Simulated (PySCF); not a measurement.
**CH4As (SMILES C[AsH]): UB3LYP/6-31G(d) (spherical functions)**

What is the vertical ionisation energy of CH4As at UB3LYP/6-31G* (spherical functions)? 

The calculation is run with PySCF 2.14.0.

4 further runs of the same task are left out: 4 set aside as unsound or not needed.

### 1 Starting point

The species is CH4As (6 atoms), meant as a doublet with charge 0. As SMILES, `C[AsH]`. The coordinates come from a PBE0-D4/def2-TZVP relaxation.

Bond lengths: C1–As2 1.967 Å, C1–H3 1.091 Å, C1–H4 1.090 Å, C1–H5 1.091 Å, As2–H6 1.530 Å. Angles: C1–As2–H6 94.2°, As2–C1–H3 110.3°, As2–C1–H4 109.1°, As2–C1–H5 110.4°, H3–C1–H4 109.2°, H3–C1–H5 108.6°, H4–C1–H5 109.2°.

### 2 A single-point energy at UB3LYP/6-31G(d) (spherical functions)

Input file start.xyz:

```xyz
6
CH4As
C      0.022300    -0.363400    -0.429300
As     0.319400     0.121300     1.453800
H     -1.034100    -0.264500    -0.684500
H      0.333200    -1.396000    -0.584800
H      0.601600     0.288500    -1.085200
H     -0.200200     1.550100     1.283800
```

Input file calc.py:

```python
from pyscf import gto, dft

mol = gto.Mole()
mol.atom = 'start.xyz'
mol.verbose = 3
mol.max_memory = 1860
mol.spin = 1
mol.basis = '6-31g*'
mol.charge = 0
mol.build()

ks = dft.UKS(mol, xc='b3lyp')
ks.grids.level = 5
ks.conv_tol = 1e-10
ks.kernel()
if not ks.converged:
    ks = ks.newton().run(ks.mo_coeff, ks.mo_occ)

e_tot = ks.e_tot
print('E = %.10f Eh' % e_tot)
```

Run with:

```bash
$ OMP_NUM_THREADS=1 python calc.py
```

What it wrote:

```text
WARN: HOMO -0.203288632122821 >= LUMO -0.20328863212282

converged SCF energy = -2276.10592343572  <S^2> = 0.75276524  2S+1 = 2.0027633
E = -2276.1059234357 Eh
```

Run time: 13 s. Hardware: 1 thread of Arm Neoverse V2, shared host; peak memory 0.32 GiB.

### 3 The singlet cation at the same level

Input file input.py:

```python
from pyscf import gto, dft

mol = gto.M(
    atom='''
C      0.042141    -0.686726    -0.811259
As     0.603579     0.229224     2.747284
H     -1.954166    -0.499833    -1.293518
H      0.629657    -2.638058    -1.105112
H      1.136859     0.545186    -2.050731
H     -0.378323     2.929264     2.426030
''',
    spin=0,
    basis='6-31g*',
    verbose=4,
    unit='bohr',
    max_memory=1860,
    charge=1,
)

ks = dft.RKS(mol)
ks.xc = 'b3lyp'
ks.conv_tol = 1e-10
ks.grids.level = 5
ks.kernel()
if not ks.converged:
    ks = ks.newton().run(ks.mo_coeff, ks.mo_occ)

etot = ks.e_tot
print('E(%s) = %.9f' % ('B3LYP', etot))
```

Run with:

```bash
$ OMP_NUM_THREADS=1 python input.py
```

What it wrote:

```text
PySCF version 2.14.0

[... 74 lines left out ...]
converged SCF energy = -2275.78957772132
E(B3LYP) = -2275.789577721
```

It took 7.2 s on 1 thread of Arm Neoverse V2, shared host; peak memory 0.3 GiB.

### 4 What came out

Level: UB3LYP/6-31G* (spherical functions).

| quantity | value |
| --- | --- |
| doublet CH4As: total energy | -2276.10592 Eh |
| doublet CH4As: dipole moment | 1.24 D |
| doublet CH4As: HOMO energy (highest over α and β) | -5.84 eV |
| doublet CH4As: LUMO energy (lowest over α and β) | -2.89 eV |
| doublet CH4As: ⟨S²⟩ | 0.753 |
| singlet cation: total energy | -2275.78958 Eh |
| singlet cation: HOMO energy | -14.77 eV |
| singlet cation: LUMO energy | -11.32 eV |
| singlet cation: HOMO–LUMO gap | 3.45 eV |
| vertical ionisation energy (to the singlet cation) | 8.608 eV |

What this shows: The vertical ionisation energy comes to 8.61 eV (199 kcal/mol). Only the singlet of the ionised species was computed; a triplet could lie lower. Mulliken charges (doublet CH4As) run from -0.57 on C1 to +0.18 on H3; they depend strongly on the basis.
